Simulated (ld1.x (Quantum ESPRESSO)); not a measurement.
# An ultrasoft potential for Tb, from input to tests

Task: generate the file, and judge it by its errors in other configurations, its logarithmic derivatives, its ghosts and its cutoff.

The numbers are computed with ld1.x (Quantum ESPRESSO) 7.5 (PBEsol, scalar-relativistic, spin-unpolarised reference atom).

## Step 1: The atom and the settings

The settings as typed:

| Property | Result |
| --- | --- |
| element | terbium (Tb, Z = 65) |
| type | ultrasoft |
| frozen core | [Kr] 4d10 |
| valence charge | 19 |
| reference configuration | 4f9 5s2 5p6 5d0 6s1 6p0 (charge +1) |
| partial waves | 5s (bound): rcut 1.80, rcutus 2.05 bohr; 6s (bound): rcut 1.80, rcutus 2.05 bohr; 5p (bound): rcut 2.05, rcutus 2.40 bohr; 6p (bound, empty): rcut 2.05, rcutus 2.40 bohr; 5d (bound, empty): rcut 2.20, rcutus 2.40 bohr; 5d channel at 3.4 Ry: rcut 2.20, rcutus 2.40 bohr; 4f (bound): rcut 1.25, rcutus 1.50 bohr; 4f channel at -0.3 Ry: rcut 1.25, rcutus 1.50 bohr |
| local potential | all-electron potential smoothed inside 1.30 bohr (lloc = -2) |
| core correction | a·sin(br)/r model core inside 1.00 bohr |
| augmentation charge | PSQ, inside the norm-conserving radii |

The outer shells as boxes (Hund's rule for the drawing; the calculation is spin-unpolarised):

```
[Kr] core
4d [↑↓][↑↓][↑↓][↑↓][↑↓]
4f [↑↓][↑↓][↑ ][↑ ][↑ ][↑ ][↑ ]
5s [↑↓]
5p [↑↓][↑↓][↑↓]
5d [  ][  ][  ][  ][  ]
6s [↑ ]
6p [  ][  ][  ]
```

An earlier all-electron run gives the scale for the radii.

All-electron outer shells of the reference configuration (PBEsol, scalar-relativistic, ld1.x):

```json
{"shell": "4p", "level (eV)": "-286.40", "outermost node (bohr)": "0.28", "outermost maximum (bohr)": "0.53"}
{"shell": "4d", "level (eV)": "-153.15", "outermost node (bohr)": "0.26", "outermost maximum (bohr)": "0.55"}
{"shell": "5s", "level (eV)": "-53.95", "outermost node (bohr)": "0.64", "outermost maximum (bohr)": "1.18"}
{"shell": "5p", "level (eV)": "-31.27", "outermost node (bohr)": "0.69", "outermost maximum (bohr)": "1.35"}
{"shell": "4f", "level (eV)": "-9.43", "outermost node (bohr)": "–", "outermost maximum (bohr)": "0.56"}
{"shell": "6s", "level (eV)": "-8.73", "outermost node (bohr)": "1.59", "outermost maximum (bohr)": "3.28"}
{"shell": "5d", "level (eV)": "-6.97", "outermost node (bohr)": "0.78", "outermost maximum (bohr)": "2.02"}
{"shell": "6p", "level (eV)": "-5.36", "outermost node (bohr)": "1.92", "outermost maximum (bohr)": "4.21"}
```

## Step 2: The generation run

Tb.in

```
 &input
   title='Tb', zed=65., rel=1, dft='PBESOL', iswitch=3,
   config='[Xe] 4f9 5d0 6s1 6p0',
   nld=4, rlderiv=2.60, eminld=-6.0, emaxld=5.0, deld=0.02
 /
 &inputp
   pseudotype=3, tm=.true., lloc=-2, rcloc=1.30,
   nlcc=.true., rcore=1.00,
   which_augfun='PSQ', rmatch_augfun_nc=.true.,
   file_pseudopw='Tb.UPF', file_wfcaegen='ae.wfc', file_wfcncgen='nc.wfc', file_beta='beta', file_chi='chi', file_wfcusgen='us.wfc'
 /
8
5S  1  0   2.00   0.00  1.80  2.05  0.0
6S  2  0   1.00   0.00  1.80  2.05  0.0
5P  2  1   6.00   0.00  2.05  2.40  0.0
6P  3  1   0.00   0.00  2.05  2.40  0.0
5D  3  2   0.00   0.00  2.20  2.40  0.0
5D  3  2   0.00   3.40  2.20  2.40  0.0
4F  4  3   9.00   0.00  1.25  1.50  0.0
4F  4  3   0.00  -0.30  1.25  1.50  0.0
 &test
   configts(1)='4f9 5s2 5p6 5d0 6s1 6p0'
 /
```

The run is started by

```console
$ ld1.x < Tb.in > Tb.out
```

Output in Tb.out (without the banner and most projector matrices):

```text
     Program LD1 v.7.5
     --------------------------- All-electron run ----------------------------

     Tb
     scalar relativistic calculation

     atomic number is 65.00
     dft =PBESOL   lsd =0 sic =0 latt =0  beta=0.20 tr2=1.0E-14
     Exchange-correlation= PBESOL
                           (   1   4  10   8   0   0   0)
     mesh =1263 r(mesh) =  99.54529 a.u. xmin = -7.00 dx = 0.01250
     1 Ry =  13.60569312 eV, c = 137.03599908

     n l     nl                  e(Ry)          e(Ha)          e(eV)
     1 0     1S 1( 2.00)     -3810.7047     -1905.3524    -51847.2789
     2 0     2S 1( 2.00)      -632.1038      -316.0519     -8600.2108
     2 1     2P 1( 6.00)      -561.7755      -280.8878     -7643.3451
     3 0     3S 1( 2.00)      -140.5412       -70.2706     -1912.1604
     3 1     3P 1( 6.00)      -118.8568       -59.4284     -1617.1287
     4 0     4S 1( 2.00)       -28.1888       -14.0944      -383.5279
     4 1     4P 1( 6.00)       -21.0500       -10.5250      -286.3995
     3 2     3D 1(10.00)       -90.5994       -45.2997     -1232.6682
     5 0     5S 1( 2.00)        -3.9655        -1.9828       -53.9538
     5 1     5P 1( 6.00)        -2.2983        -1.1491       -31.2700
     4 2     4D 1(10.00)       -11.2564        -5.6282      -153.1506
     4 3     4F 1( 9.00)        -0.6934        -0.3467        -9.4344
     5 2     5D 1( 0.00)        -0.5124        -0.2562        -6.9718
     6 0     6S 1( 1.00)        -0.6417        -0.3208        -8.7302
     6 1     6P 1( 0.00)        -0.3940        -0.1970        -5.3608

     final scf error:  4.3E-15 reached in  34 iterations

     Etot =  -23409.575763 Ry,  -11704.787881 Ha, -318503.503968 eV

     Ekin =   25196.103507 Ry,   12598.051754 Ha,  342810.452216 eV
     Encl =  -57190.621173 Ry,  -28595.310586 Ha, -778118.041190 eV
     Eh   =    9088.518872 Ry,    4544.259436 Ha,  123655.598718 eV
     Exc  =    -503.576970 Ry,    -251.788485 Ha,   -6851.513712 eV

     normalization and overlap integrals

     s(1S/1S) =  1.000000  <r> =   0.0215  <r2> =    0.0006  r(max) =   0.0136
     s(2S/2S) =  1.000000  <r> =   0.0915  <r2> =    0.0099  r(max) =   0.0772
     s(2P/2P) =  1.000000  <r> =   0.0809  <r2> =    0.0080  r(max) =   0.0632
     s(3S/3S) =  1.000000  <r> =   0.2395  <r2> =    0.0655  r(max) =   0.2205
     s(3P/3P) =  1.000000  <r> =   0.2382  <r2> =    0.0657  r(max) =   0.2150
     s(4S/4S) =  1.000000  <r> =   0.5416  <r2> =    0.3311  r(max) =   0.5031
     s(4P/4P) =  1.000000  <r> =   0.5738  <r2> =    0.3747  r(max) =   0.5289
     s(3D/3D) =  1.000000  <r> =   0.2166  <r2> =    0.0551  r(max) =   0.1761
     s(5S/5S) =  1.000000  <r> =   1.3261  <r2> =    1.9808  r(max) =   1.1772
     s(5P/5P) =  1.000000  <r> =   1.5688  <r2> =    2.8028  r(max) =   1.3507
     s(4D/4D) =  1.000000  <r> =   0.6240  <r2> =    0.4522  r(max) =   0.5491
     s(4F/4F) =  1.000000  <r> =   0.9021  <r2> =    1.1228  r(max) =   0.5561
     s(5D/5D) =  1.000000  <r> =   2.7891  <r2> =    9.3929  r(max) =   2.0150
     s(6S/6S) =  1.000000  <r> =   3.7510  <r2> =   15.8319  r(max) =   3.2809
     s(6P/6P) =  1.000000  <r> =   4.8445  <r2> =   26.4333  r(max) =   4.2127

     ------------------------ End of All-electron run ------------------------

     --------------------- Generating US pseudopotential ---------------------

      Generating local potential from pseudized AE potential:
      Matching radius rcloc =   1.3000
      Enforcing V''(0)=0 (lloc=-2)

      Local pseudo, rcloc= 1.285 Estimated cut-off energy=    19.16 Ry

      Computing core charge for nlcc:

       r > 1.00 : true rho core
       r < 1.00 : rho core = a sin(br)/r    a=  14.56  b=   2.74

      Integrated core pseudo-charge :   6.56
      Wfc-us  5S rcutus= 2.066  Estimated cut-off energy=    12.80 Ry
      Wfc-us  6S rcutus= 2.066  Estimated cut-off energy=    25.64 Ry
      Wfc-us  5P rcutus= 2.400  Estimated cut-off energy=    14.71 Ry
      Wfc-us  6P rcutus= 2.400  Estimated cut-off energy=    27.07 Ry
      Wfc-us  5D rcutus= 2.400  Estimated cut-off energy=    19.53 Ry
      Wfc-us  5D rcutus= 2.400  Estimated cut-off energy=    37.49 Ry
      Wfc-us  4F rcutus= 1.493  Estimated cut-off energy=    71.43 Ry
      Wfc-us  4F rcutus= 1.493  Estimated cut-off energy=    78.88 Ry

     Q pseudized with Bessel functions
     Expected ecutrho=     371.3874 due to l1=  3   l2=  3

     ------------------- End of pseudopotential generation -------------------

     [... the all-electron block is printed once more ...]


     Computing logarithmic derivative in   2.60357
     Computing logarithmic derivative in   2.60357
     Computing the partial wave expansion
     R is outside the sphere for l=    0 j= 0.00
     R is outside the sphere for l=    0 j= 0.00
     R is outside the sphere for l=    1 j= 0.00
     R is outside the sphere for l=    1 j= 0.00
     R is outside the sphere for l=    2 j= 0.00
     R is outside the sphere for l=    2 j= 0.00
     R is outside the sphere for l=    3 j= 0.00
     R is outside the sphere for l=    3 j= 0.00

     ---------------------- Testing the pseudopotential ----------------------

     Tb
     scalar relativistic calculation

     atomic number is 65.00   valence charge is 19.00
     dft =PBESOL   lsd =0 sic =0 latt =0  beta=0.20 tr2=1.0E-14
     mesh =1263 r(mesh) =  99.54529 xmin = -7.00 dx = 0.01250

     n l     nl             e AE (Ry)        e PS (Ry)    De AE-PS (Ry)
     4 3     4F   1( 9.00)       -0.69342       -0.69336       -0.00005
     1 0     5S   1( 2.00)       -3.96553       -3.96550       -0.00003
     2 1     5P   1( 6.00)       -2.29830       -2.29827       -0.00003
     3 2     5D   1( 0.00)       -0.51242       -0.51240       -0.00002
     2 0     6S   1( 1.00)       -0.64166       -0.64164       -0.00001
     3 1     6P   1( 0.00)       -0.39401       -0.39401       -0.00001

     eps = 7.3E-15  iter =  6

     Etot =  -23409.575763 Ry,  -11704.787881 Ha, -318503.503968 eV
     Etotps =  -273.457932 Ry,    -136.728966 Ha,   -3720.584707 eV

     Ekin =      59.066354 Ry,      29.533177 Ha,     803.638680 eV
     Encl =    -607.907622 Ry,    -303.953811 Ha,   -8271.004550 eV
     Ehrt =     238.736639 Ry,     119.368320 Ha,    3248.177454 eV
     Ecxc =     -44.922078 Ry,     -22.461039 Ha,    -611.196014 eV
     (Ecc =     -11.611187 Ry,      -5.805593 Ha,    -157.978247 eV)
     Epseu=      81.568775 Ry,      40.784388 Ha,    1109.799723 eV

     ---------------------- End of pseudopotential test ----------------------
```

Wall time 3.8 s (1 thread of Neoverse-N1, shared host). This counts the later configuration tests of the new file too.

All-electron and pseudo partial waves u(r) = r·R(r), from the program's wave files:

```tsv
r (bohr)	6p AE	6p PS
0.120	0.0493	0.0150
0.240	0.0410	0.0579
0.360	-0.1003	0.1225
0.480	-0.1301	0.1997
0.600	-0.0625	0.2787
0.720	0.0372	0.3487
0.840	0.1275	0.4009
0.960	0.1914	0.4288
1.080	0.2260	0.4299
1.200	0.2344	0.4052
1.320	0.2216	0.3585
1.440	0.1928	0.2960
1.560	0.1529	0.2244
1.680	0.1057	0.1501
1.800	0.0543	0.0782
1.920	0.0011	0.0115
2.040	-0.0522	-0.0490
2.160	-0.1043	-0.1038
2.280	-0.1542	-0.1542
2.400	-0.2014	-0.2014
2.520	-0.2455	-0.2455
2.640	-0.2861	-0.2861
2.760	-0.3233	-0.3233
2.880	-0.3569	-0.3569
3.000	-0.3871	-0.3871
3.120	-0.4138	-0.4138
```

(Part 1 of 2 ends here.)
